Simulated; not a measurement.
# Cr2C: from a guess to a relaxed structure

Where does this trial cell of Cr2C go when cell and atoms are let free?

Computed with an electronic-structure code (DFT PBE, scalar-relativistic, plane waves, PAW, unless a step's input says otherwise).

## (1) Starting point

The structure is trigonal, space group P-3m1 (No. 164). Conventional cell: a = 2.769 Å, b = 2.769 Å, c = 17.000 Å, α = 90.00°, β = 90.00°, γ = 120.00°. Around Cr (site symmetry 3m) lie 3 C at 1.91 Å. Around C (site symmetry -3m) lie 6 Cr at 1.91 Å.

Structure file:

```
CELL_PARAMETERS angstrom
2.76949 0.00000 0.00000
-1.38475 2.39845 0.00000
0.00000 0.00000 17.00000
ATOMIC_POSITIONS crystal
Cr 0.33333 0.66667 0.43837
Cr 0.66667 0.33333 0.56163
C 0.00000 0.00000 0.50000
```

A structure generator made this guess: species swapped into a sheet modelled on a layer of Ti2C, with Cr on the Ti sites. Lengths come from tabulated atomic sizes and are only a guess.

It is a sheet, periodic along a and b, with vacuum along c; volumes and pressures of the box carry no meaning, and space groups named for it are those of the box.

## (2) A first look at the guess

File input.yaml:

```yaml
crystal:
  lattice:
    - [2.76949153, 0.0, 0.0]
    - [-1.38474576, 2.39845002, 0.0]
    - [0.0, 0.0, 17.0]
  atoms:
    - { symbol: Cr, position: [0.33333333, 0.66666667, 0.43837238], spin: 3.0 }
    - { symbol: Cr, position: [0.66666667, 0.33333333, 0.56162762], spin: 3.0 }
    - { symbol: C, position: [0.0, 0.0, 0.5] }
  periodic: [true, true, false]
basis:
  ecutwfc: 420
kpoints:
  mp_grid: { grid: [6, 6, 1] }
hamiltonian:
  xc: pbe
scf:
  occupations: { method: gaussian, width: 0.1 }
  lower_state_search: "off"
output:
  forces: true
  stress: true
  eigenvalues: true
  populations: true
magnetization:
  spin_polarized: true
```

Run with:

```console
$ dft run input.yaml --threads 1 --pin off --max-ram 2560MiB --backend cpu --events-out ev --progress --plain --runs-dir out
```

Output:

```text
[... 50 lines left out ...]
SCF 1 converged in 16 iterations: F = -7004.217295 eV  dr2 = 9.20e-11
SCF converged after 16 iterations
Magnetization: 0.8667 μB (16.4334 up, 15.5666 down)
Absolute magnetization: 0.9636 μB (∫|ρ↑−ρ↓|, with the PAW one-centre terms)
Spin contamination: 0.0083 ħ² per cell (⟨S²⟩ above its minimum at these occupations)
Per-site moments (μB) at R_I (Å): [(0.3740878348719428, 0.7885448559798227), (0.37408783487194275, 0.7885448559798225), (-0.029148388242511473, 0.7885448559798225)]
Free energy (F): -7004.217295 eV
Harris-Foulkes:  -7004.217295 eV  (|F-HF|=1.46e-9)
Internal energy: -7004.206651 eV  (E = F + TS)
E sigma→0 (E₀):  -7004.211973 eV
Entropy (-TS):   -0.010644 eV (-3.548 meV/atom)
Fermi energy:    -4.815733 eV
--- Per-component energies (eV) ---
  E_band       = -1025.177853
  E_kinetic    = 778.912905
  E_local      = -83271.832787  (includes V_loc(G=0)·N_el)
  E_nonlocal   = 186.399492
  E_hartree    = 41092.210098
  E_xc         = -327.756787
  E_vxc        = -416.370379  (∫ρ·V_xc dr)
  E_paw        = -2489.972843  (= ΣΔE_a)
  E_vpaw       = -486.708497  (= ΣTr[D̂ρ^β])
  E_aug_tail   = 0.000736  (compensation charges beyond the density's cutoff)
  E_ewald      = 37027.832534
  E_smearing   = -0.010644  (= −TS)
  E_closure    = 0.000000  (closes the sum)
  Σ components = -7004.217295   (vs F -7004.217295, Δ=0.00e0)
--- Forces (eV/Å), atoms counted from 1 ---
  atom   1  Cr    -0.00000000    -0.00000000    -0.39997253
  atom   2  Cr     0.00000000     0.00000000     0.39997253
  atom   3  C      0.00000000     0.00000000     0.00000000
  max |Σ_I F_I| component: 1.11e-16 eV/Å
--- 2D stress c σ (N/m, compression-positive) ---
        4.532803       0.000000       0.000000
        0.000000       4.532803       0.000000
        0.000000       0.000000       0.000000
  P = ½ c Tr σ = 4.5328 N/m
--- Band table (eV; the first three rows and the last of 14) ---
  k-point 0 ↑: bands = ["-76.9407", "-76.8693", "-48.5978", "-48.2293", "-48.0776", "-48.0776", "-48.0290", "-48.0290", "-18.2960", "-11.8759", "-9.0282", "-9.0282", "-6.2913", "-5.9627", "-5.9627", "-5.6627", "-5.5023", "-5.0836", "-5.0836", "-4.1858", "-4.1858", "-1.2453", "-0.2767"]
  k-point 1 ↑: bands = ["-76.9244", "-76.8613", "-48.5729", "-48.2589", "-48.1470", "-48.1082", "-48.1027", "-48.0389", "-17.8564", "-11.2240", "-9.8378", "-8.9875", "-6.6976", "-6.3021", "-6.0022", "-5.6243", "-5.2381", "-4.9909", "-4.6246", "-4.0545", "-3.3895", "-0.7217", "0.4135"]
  k-point 2 ↑: bands = ["-76.8893", "-76.8478", "-48.5277", "-48.3969", "-48.2385", "-48.2086", "-48.1633", "-48.0647", "-16.8977", "-11.2366", "-9.9402", "-9.0803", "-7.6994", "-6.1062", "-5.9384", "-4.8714", "-4.7093", "-4.2205", "-3.8972", "-3.8445", "-2.1148", "-0.2051", "0.5161"]
  k-point 6 ↓: bands = ["-76.3749", "-76.3749", "-47.9571", "-47.9571", "-47.9484", "-47.8019", "-47.7197", "-47.7197", "-16.0825", "-10.7311", "-10.7311", "-9.1651", "-6.0631", "-5.9988", "-5.9988", "-4.7617", "-3.9311", "-3.9311", "-2.3858", "-2.3858", "-1.1547", "-0.1227", "3.0713"]
--- Löwdin populations: 3 sites ---
  site symbol       q [e]    m [muB]
     0     Cr     13.5913     0.4664
     1     Cr     13.5913     0.4664
     2      C      4.6421    -0.0611
  spilling = 0.005480 (of n_electrons = 32.000000)
```

It took 7.5 s on 1 thread of Arm Neoverse V2, shared host; peak memory 0.41 GiB.

By site:

```
atom  moment in the atom's sphere (μB)  Löwdin electrons
 Cr1                              0.37             13.59
 Cr2                              0.37             13.59
  C3                             -0.03              4.64
```

The Löwdin counts miss 0.18 of the 32 electrons, which the atomic orbitals do not span, so they are no charges.

From the probe: largest force 0.40 eV/Å, gap on this mesh none (metal). A guess like this is first relaxed loosely on the coarse mesh.

## (3) A loose first relaxation

Changes to input.yaml since step 2:

```diff
@@ -26 +26,6 @@
   spin_polarized: true
+relax:
+  adjacent_minimum: "off"
+  f_tol: 0.04
+  max_steps: 70
+  cell: { stress_2d_tol: 0.16 }
```

Run with:

```console
$ dft run input.yaml --threads 1 --pin off --max-ram 2560MiB --backend cpu --events-out ev --progress --plain --runs-dir out
```

Output:

```text
Warning: crystal.periodic: the lattice vector that does not repeat stood 0.000° off the slab's normal, 17.000 Å along it as the deck builds it. The run solves the slab on a vector along the normal, 27.991 Å long, with every atom where it was (on the deck's vector they left 14.90 Å outside them, and the widest stretch free of ions among them is 1.05 Å). A fractional position that the run reports is one of the run's cell, which starts as this one, and not of the deck's: it goes into a deck with that cell's vectors. The slab on that cell runs as it stands in a deck that lists each atom with its symbol and moment, types crystal.periodic and leaves out crystal.checkpoint, crystal.saddle_side, crystal.structure_sha256, crystal.space_group, crystal.setting, crystal.reduce_to_primitive, crystal.supercell, crystal.defects and each atom's wyckoff. Where those keys changed the vectors of the plane, lay the indices of each lattice_plane and lattice_line anew on these rows. Along the normal they count this vector already. An outside_sphere can name other atoms there (type this run's as sites). In the order of the run's atom list the slab is: crystal.lattice: [[2.76949153, 0.0, 0.0], [-1.38474576, 2.39845002, 0.0], [0.0, -0.0, 27.99067816]]; position: [0.33333333000000004, 0.66666667, 0.26624329776510136]; position: [0.6666666700000001, 0.33333333, 0.3411017584291355]; position: [0.0, 0.0, 0.3036725280971184];
Warning: RAYON_NUM_THREADS=1 ignored (pool sized by the plan → 1); use --threads N
crystal.periodic: the lattice vector that does not repeat stood 0.000° off the slab's normal, 17.000 Å along it as the deck builds it. The run solves the slab on a vector along the normal, 27.991 Å long, with every atom where it was (on the deck's vector they left 14.90 Å outside them, and the widest stretch free of ions among them is 1.05 Å). A fractional position that the run reports is one of the run's cell, which starts as this one, and not of the deck's: it goes into a deck with that cell's vectors. The slab on that cell runs as it stands in a deck that lists each atom with its symbol and moment, types crystal.periodic and leaves out crystal.checkpoint, crystal.saddle_side, crystal.structure_sha256, crystal.space_group, crystal.setting, crystal.reduce_to_primitive, crystal.supercell, crystal.defects and each atom's wyckoff. Where those keys changed the vectors of the plane, lay the indices of each lattice_plane and lattice_line anew on these rows. Along the normal they count this vector already. An outside_sphere can name other atoms there (type this run's as sites). In the order of the run's atom list the slab is: crystal.lattice: [[2.76949153, 0.0, 0.0], [-1.38474576, 2.39845002, 0.0], [0.0, -0.0, 27.99067816]]; position: [0.33333333000000004, 0.66666667, 0.26624329776510136]; position: [0.6666666700000001, 0.33333333, 0.3411017584291355]; position: [0.0, 0.0, 0.3036725280971184];
Engine: dft, aarch64-unknown-linux-gnu
Pseudopotentials: kind: paw
Pseudopotential: Cr, paw, valence charge 14, recommended cutoff 420 eV (normal), Cr.paw
Pseudopotential: C, paw, valence charge 4, recommended cutoff 420 eV (normal), C.paw
Functional definition: PBE
  parameter kappa = 0.804
  parameter beta = 0.06672455060314922
  exchange = pbe_x(kappa = kappa, mu = beta*pi^2/3)
  correlation = pbe_c(beta = beta)
Crystal: 3 atoms, lattice volume = 185.928 Å³
Basis set: ecut = 420 eV, 3669 PW (Γ), exchange–correlation on 40×40×384 points (8 copies of the dense FFT grid, shifted against one another)
Bands: 23, of which v1, the nominal top of the filled ones, is band 16 counted from 1 (15 counted from 0)
Symmetry: 12 space group operations
Space group: P-3m1 (ITA 164), of the structure as read, at distance tolerance 5.7e-5 Å
Magnetic group: BNS 164.85 (UNI 1315), of the structure as read, at distance tolerance 5.7e-5 Å
k-points: 7 of 36
Non-local potential: Cr, projectors of the file, l = 0: 3, l = 1: 2, l = 2: 3, l = 3: 1
Non-local potential: C, projectors of the file, l = 0: 2, l = 1: 2, l = 2: 1
PAW form: soft (Blöchl's): semilocal exchange-correlation on the pseudo side does not see the compensation charge
PAW one-centre angular grid: Cr, 590 points (default); XC on 64 Gauss nodes
PAW one-centre angular grid: C, 110 points (default); XC on 64 Gauss nodes
Initial density: superposition of atomic densities (neutral atoms: chi_scale 0, normalization atom)
Starting moments: Σ|m| = 6 μB on 2 of 3 sites
Initial wavefunctions: pseudopotential atomic-orbital guess
Functional: x = pbe(κ = 0.804, μ = 0.2195149727645171), c = pbe(β = 0.06672455060314922)
SCF iter   1: F=—  HF=-7011.254054 eV  |F-HF|=—  |Δ(HF+E_count)|=         —  Δρ=9.53e-2 (↑9.53e-2 ↓4.64e-2)  dr2=3.60e1  dr2_m=3.33e0  M=2.747 μB ∫|m|=2.919 μB  β_m=0.30  ethr=3.10e-3  ⟨swp⟩=13.1  Hψ=2751  notcnv=0
preconditioner: auto → LDOS  [metal: Δε(μ)=0.025 eV  Ē_g=8.845 eV  σ=0.100 eV  W_gap=0.14  n_scr=18 (ndim 8)  ℏωp=10.9 eV  f_vac=0.759  D(μ)=6.68/eV (n_scr^D=22)]
spin=Collinear: LDOS preconditioning applied to the charge; magnetization (m = ρ↑ − ρ↓) channel mixes plain (no charge-response kernel on spin).
SCF iter   2: F=—  HF=-7006.514749 eV  |F-HF|=—  |Δ(HF+E_count)|=    4.74e0  Δρ=6.09e-2 (↑6.09e-2 ↓3.46e-2)  dr2=1.57e1  dr2_m=1.79e0  M=3.432 μB ∫|m|=3.660 μB  β_m=0.30  ethr=3.10e-3  ⟨swp⟩=4.6  Hψ=971  notcnv=0  defer=14
Mixer restart at iter 2: flushing history
spin-set hold released at iteration 2 (the charge has settled, or the pull on large starting moments outlasts its swing): the magnetisation degrees of freedom join the quasi-Newton model from the next iteration; the mixer history was flushed
SCF iter   3: F=—  HF=-7003.983466 eV  |F-HF|=—  |Δ(HF+E_count)|=    2.53e0  Δρ=3.51e-2 (↑3.51e-2 ↓2.19e-2)  dr2=2.88e0  dr2_m=9.71e-1  M=3.228 μB ∫|m|=3.495 μB  β_m=0.45  ethr=3.10e-3  ⟨swp⟩=4.7  Hψ=920  notcnv=0  defer=15
SCF iter   4: F=—  HF=-7003.773432 eV  |F-HF|=—  |Δ(HF+E_count)|=   2.10e-1  Δρ=2.10e-2 (↑2.10e-2 ↓1.63e-2)  dr2=1.62e-1  dr2_m=5.56e-1  M=2.512 μB ∫|m|=2.789 μB  β_m=0.72  ethr=3.10e-3  ⟨swp⟩=3.1  Hψ=748  notcnv=0  defer=17
SCF iter   5: F=—  HF=-7004.059044 eV  |F-HF|=—  |Δ(HF+E_count)|=   2.86e-1  Δρ=1.41e-2 (↑1.41e-2 ↓1.28e-2)  dr2=3.06e-2  dr2_m=2.97e-1  M=1.667 μB ∫|m|=1.920 μB  β_m=0.49  ethr=5.06e-4  ⟨swp⟩=3.6  Hψ=825  notcnv=0  defer=15
SCF iter   6: F=—  HF=-7004.192299 eV  |F-HF|=—  |Δ(HF+E_count)|=   1.33e-1  Δρ=4.10e-3 (↑4.10e-3 ↓3.99e-3)  dr2=1.52e-2  dr2_m=2.54e-2  M=1.225 μB ∫|m|=1.399 μB  β_m=0.74  ethr=9.56e-5  ⟨swp⟩=3.9  Hψ=837  notcnv=0  defer=15
SCF iter   7: F=—  HF=-7004.205402 eV  |F-HF|=—  |Δ(HF+E_count)|=   1.31e-2  Δρ=2.20e-3 (↑1.35e-3 ↓2.20e-3)  dr2=3.76e-3  dr2_m=4.38e-3  M=0.963 μB ∫|m|=1.072 μB  β_m=0.84  ethr=4.76e-5  ⟨swp⟩=3.6  Hψ=772  notcnv=0  defer=15
SCF iter   8: F=—  HF=-7004.211303 eV  |F-HF|=—  |Δ(HF+E_count)|=   5.90e-3  Δρ=2.12e-3 (↑2.12e-3 ↓9.61e-4)  dr2=2.27e-3  dr2_m=3.88e-3  M=0.967 μB ∫|m|=1.078 μB  β_m=0.92  ethr=1.18e-5  ⟨swp⟩=3.5  Hψ=749  notcnv=0  defer=15
SCF iter   9: F=—  HF=-7004.215175 eV  |F-HF|=—  |Δ(HF+E_count)|=   3.87e-3  Δρ=1.15e-3 (↑1.12e-3 ↓1.15e-3)  dr2=4.29e-4  dr2_m=2.03e-3  M=0.905 μB ∫|m|=1.012 μB  β_m=0.96  ethr=7.10e-6  ⟨swp⟩=3.3  Hψ=681  notcnv=0  defer=15
SCF iter  10: F=—  HF=-7004.217246 eV  |F-HF|=—  |Δ(HF+E_count)|=   2.07e-3  Δρ=2.67e-4 (↑2.67e-4 ↓1.86e-4)  dr2=2.37e-4  dr2_m=1.61e-5  M=0.866 μB ∫|m|=0.963 μB  β_m=0.89  ethr=1.34e-6  ⟨swp⟩=3.8  Hψ=714  notcnv=0  defer=15
SCF iter  11: F=—  HF=-7004.217195 eV  |F-HF|=—  |Δ(HF+E_count)|=   5.06e-5  Δρ=1.90e-4 (↑1.90e-4 ↓8.96e-5)  dr2=4.29e-5  dr2_m=1.75e-5  M=0.868 μB ∫|m|=0.966 μB  β_m=0.94  ethr=7.41e-7  ⟨swp⟩=3.6  Hψ=593  notcnv=0  defer=11
SCF iter  12: F=—  HF=-7004.217293 eV  |F-HF|=—  |Δ(HF+E_count)|=   9.73e-5  Δρ=6.96e-5 (↑6.04e-5 ↓6.96e-5)  dr2=3.79e-6  dr2_m=5.82e-6  M=0.868 μB ∫|m|=0.966 μB  β_m=0.81  ethr=1.34e-7  ⟨swp⟩=3.4  Hψ=661  notcnv=0  defer=12
SCF iter  13: F=—  HF=-7004.217294 eV  |F-HF|=—  |Δ(HF+E_count)|=   1.82e-6  Δρ=7.30e-6 (↑7.30e-6 ↓6.87e-6)  dr2=3.69e-7  dr2_m=5.88e-8  M=0.867 μB ∫|m|=0.964 μB  β_m=0.84  ethr=1.19e-8  ⟨swp⟩=3.5  Hψ=681  notcnv=0  defer=13
iter 14 did not close the SCF: its close was put off for a magnetic moment that had not settled (scf_convergence_deferred on its scf_iter line)
SCF iter  14: F=-7004.217295 eV  HF=-7004.217295 eV  |F-HF|=5.30e-9  |Δ(HF+E_count)|=   3.89e-7  Δρ=3.40e-6 (↑2.86e-6 ↓3.40e-6)  dr2=6.80e-8  dr2_m=6.52e-9  M=0.867 μB ∫|m|=0.964 μB  β_m=0.79  ethr=3.13e-10  ⟨swp⟩=17.4  Hψ=2390  notcnv=0
iter 15 did not close the SCF: its close was put off for a magnetic moment that had not settled (scf_convergence_deferred on its scf_iter line)
SCF iter  15: F=-7004.217295 eV  HF=-7004.217295 eV  |F-HF|=7.35e-9  |Δ(HF+E_count)|=   4.51e-8  Δρ=1.78e-6 (↑1.76e-6 ↓1.78e-6)  dr2=1.55e-9  dr2_m=4.77e-9  M=0.867 μB ∫|m|=0.964 μB  β_m=0.78  ethr=2.13e-10  ⟨swp⟩=3.8  Hψ=1199  notcnv=0
SCF iter  16: F=-7004.217295 eV  HF=-7004.217295 eV  |F-HF|=1.21e-9  |Δ(HF+E_count)|=   8.98e-9  Δρ=4.48e-7 (↑3.40e-7 ↓4.48e-7)  dr2=1.03e-10  dr2_m=2.33e-10  M=0.867 μB ∫|m|=0.964 μB  ethr=4.86e-12  ⟨swp⟩=2.9  Hψ=1375  notcnv=0
SCF 1 converged in 16 iterations: F = -7004.217295 eV  dr2 = 1.03e-10
relax step   1: F+E_penalty+E_count = -7004.21729494 eV  Δ(F+E_penalty+E_count) = +0.000e0 eV  max|allowed force component| = 4.000e-1 eV/Å  Δτ_max = 0.0000 Å  P = +4.533 N/m  Ω = 185.928 Å³  fix = [c, alpha, beta]  reactions: c +0.000 N/m  (16 SCF iters, dr2 threshold 1.00e-7 eV, accepted)
[... 17 lines left out ...]
relax step   2: F+E_penalty+E_count = -7004.23826637 eV  Δ(F+E_penalty+E_count) = -2.097e-2 eV  max|allowed force component| = 1.627e-1 eV/Å  Δτ_max = 0.0026 Å  P = +2.045 N/m  Ω = 189.125 Å³  energy of the carried Pulay correction = -9.497e-4 eV  fix = [c, alpha, beta]  reactions: c +0.000 N/m  (8 SCF iters, dr2 threshold 3.00e-7 eV, accepted)
[... 15 lines left out ...]
relax step   3: F+E_penalty+E_count = -7004.24328334 eV  Δ(F+E_penalty+E_count) = -5.017e-3 eV  max|allowed force component| = 2.513e-2 eV/Å  Δτ_max = 0.0041 Å  P = +0.022 N/m  Ω = 192.018 Å³  energy of the carried Pulay correction = -1.795e-3 eV  fix = [c, alpha, beta]  reactions: c +0.000 N/m  (8 SCF iters, dr2 threshold 3.00e-7 eV, accepted)
[... 17 lines left out ...]
relax step   4: F+E_penalty+E_count = -7004.24542315 eV  Δ(F+E_penalty+E_count) = -2.140e-3 eV  max|allowed force component| = 2.473e-2 eV/Å  Δτ_max = 0.0000 Å  P = +0.072 N/m  Ω = 192.018 Å³  fix = [c, alpha, beta]  reactions: c +0.000 N/m  stress off target by 7.20e-2 N/m on what of the cell is left free  SCF on the basis re-selected at this cell (its energy is not comparable with the rows above)  (11 SCF iters)
basis re-selected at this cell: Δ(F+E_penalty+E_count) = -2.140e-3 eV, ΔP = +0.050 N/m vs the last step (what re-selecting the basis moved, of the pressure what is left beyond the Pulay correction that the steps carried, after the strain that the cell walked since its last selection, with what the two solves' SCF thresholds leave and, on support functions, any second-order correction that the steps lacked; it is no measure of the basis error at this ecutwfc). This SCF's stress stands 7.20e-2 N/m from its target on what of the cell is left free (relax.cell.stress_2d_tol is 1.60e-1 N/m) and its largest allowed force component is 2.47e-2 eV/Å (relax.f_tol is 4.00e-2 eV/Å): within both
SCF converged after 11 iterations
an eigenvalue changed by more than its tolerance at an iteration that met the thresholds in force, so the SCF went on 1 time: the last check found none over its tolerance
Magnetization: 0.8909 μB (16.4455 up, 15.5545 down)
Absolute magnetization: 0.9998 μB (∫|ρ↑−ρ↓|, with the PAW one-centre terms)
Spin contamination: 0.0100 ħ² per cell (⟨S²⟩ above its minimum at these occupations)
Per-site moments (μB) at R_I (Å): [(0.39067966440027346, 0.7960219338750457), (0.3906796644002733, 0.796021933875045), (-0.03224320418315203, 0.796021933875045)]
Free energy (F): -7004.245423 eV
Harris-Foulkes:  -7004.245423 eV  (|F-HF|=2.27e-11)
Internal energy: -7004.237749 eV  (E = F + TS)
E sigma→0 (E₀):  -7004.241586 eV
Entropy (-TS):   -0.007674 eV (-2.558 meV/atom)
Fermi energy:    -4.765341 eV
--- Per-component energies (eV) ---
  E_band       = -1022.487520
  E_kinetic    = 776.543462
  E_local      = -80855.033724  (includes V_loc(G=0)·N_el)
  E_nonlocal   = 185.949192
  E_hartree    = 39885.729283
  E_xc         = -326.925565
  E_vxc        = -415.244492  (∫ρ·V_xc dr)
  E_paw        = -2489.633112  (= ΣΔE_a)
  E_vpaw       = -486.159966  (= ΣTr[D̂ρ^β])
  E_aug_tail   = 0.000745  (compensation charges beyond the density's cutoff)
  E_ewald      = 35819.131969
  E_smearing   = -0.007674  (= −TS)
  E_closure    = -0.000000  (closes the sum)
  Σ components = -7004.245423   (vs F -7004.245423, Δ=0.00e0)
--- Forces (eV/Å), atoms counted from 1 ---
  atom   1  Cr     0.00000000    -0.00000000    -0.02473483
  atom   2  Cr    -0.00000000     0.00000000     0.02473483
  atom   3  C     -0.00000000     0.00000000     0.00000000
  max |Σ_I F_I| component: 1.85e-17 eV/Å
--- 2D stress c σ (N/m, compression-positive) ---
        0.071993       0.000000       0.000000
        0.000000       0.071993       0.000000
        0.000000       0.000000       0.000000
  P = ½ c Tr σ = 0.0720 N/m
--- Band table (eV; the first three rows and the last of 14) ---
  k-point 0 ↑: bands = ["-76.9057", "-76.8373", "-48.5362", "-48.1888", "-48.0724", "-48.0724", "-48.0221", "-48.0221", "-18.0700", "-11.6470", "-8.9683", "-8.9683", "-6.0401", "-5.9361", "-5.9361", "-5.5787", "-5.4290", "-5.0603", "-5.0603", "-4.1601", "-4.1601", "-1.2208", "-0.2756"]
  k-point 1 ↑: bands = ["-76.8919", "-76.8314", "-48.5144", "-48.2237", "-48.1239", "-48.0995", "-48.0833", "-48.0297", "-17.6478", "-11.0191", "-9.7294", "-8.9245", "-6.5974", "-6.1381", "-5.8950", "-5.6297", "-5.1564", "-4.9582", "-4.6049", "-4.0397", "-3.3646", "-0.7254", "0.3723"]
  k-point 2 ↑: bands = ["-76.8617", "-76.8219", "-48.4744", "-48.3524", "-48.1968", "-48.1695", "-48.1481", "-48.0502", "-16.7264", "-11.0436", "-9.7356", "-8.9932", "-7.5334", "-6.0405", "-5.8772", "-4.9113", "-4.6413", "-4.2481", "-3.9019", "-3.8419", "-2.0856", "-0.3491", "0.3398"]
  k-point 6 ↓: bands = ["-76.3341", "-76.3341", "-47.8975", "-47.8975", "-47.8813", "-47.7371", "-47.6686", "-47.6686", "-15.9563", "-10.5103", "-10.5103", "-8.9697", "-5.9839", "-5.9225", "-5.9225", "-4.6353", "-3.9524", "-3.9524", "-2.4644", "-2.4644", "-1.3077", "-0.3240", "2.8013"]
--- Relaxed structure (3 steps of the walk, 3 accepted, 1 SCFs on fresh bases) ---
  F+E_penalty+E_count = -7004.24542315 eV   max|allowed force component| = 2.473e-2 eV/Å   (the final SCF, on the basis selected at the relaxed cell)
  cell:  # Å, volume = 192.0177 Å³
    - [2.814483153777998, -2.93364795128255e-9, -1.3031335182462473e-81]
    - [-1.4072415743483855, 2.437413911161915, -2.8979932246956297e-81]
    - [-1.3170501024233839e-80, -4.142449925742204e-80, 27.99067816]
  atoms:
    - { symbol: Cr, position: [0.33333333333333337, 0.6666666666666666, 0.26648473005476037] }
    - { symbol: Cr, position: [0.6666666666666667, 0.3333333333333334, 0.34086032613947653] }
    - { symbol: C, position: [-9.914038552591352e-35, -4.2658812005826415e-35, 0.3036725280971185] }
--- Löwdin populations: 3 sites ---
  site symbol       q [e]    m [muB]
     0     Cr     13.5824     0.4809
     1     Cr     13.5824     0.4809
     2      C      4.6589    -0.0655
  spilling = 0.005509 (of n_electrons = 32.000000)
```

Wall time 21 s (1 thread of Arm Neoverse V2, shared host); peak memory 0.44 GiB.

Relaxation path:

```
step  energy from step 1 (eV/cell)  largest force component (eV/Å)  area (Å²)
   1                        0.0000                          0.4000      6.642
   2                       -0.0210                          0.1627      6.757
   3                       -0.0260                          0.0251      6.860
   4                       -0.0281                          0.0247      6.860
```

Step 1 is the start. The plane-wave basis is chosen anew at step 4, where the geometry repeats and the energy can jump. The program itself set the box along c to 28.0 Å, to cut off the images.

```
                                                before           after
                                 a (Å)           2.769           2.814
                                 b (Å)           2.769           2.814
                                 γ (°)           120.0           120.0
                        area (Å²/atom)            2.21            2.29
thickness between outermost nuclei (Å)            2.10            2.08
                 shortest distance (Å)           1.912           1.930
                           layer group  p-3m1 (No. 72)  p-3m1 (No. 72)
```

Site by site:

```
atom  moment in the atom's sphere (μB)  Löwdin electrons
 Cr1                              0.39             13.58
 Cr2                              0.39             13.58
  C3                             -0.03              4.66
```

The Löwdin counts miss 0.18 of the 32 electrons, which the atomic orbitals do not span, so they are no charges.

[end of part 1 of 2]
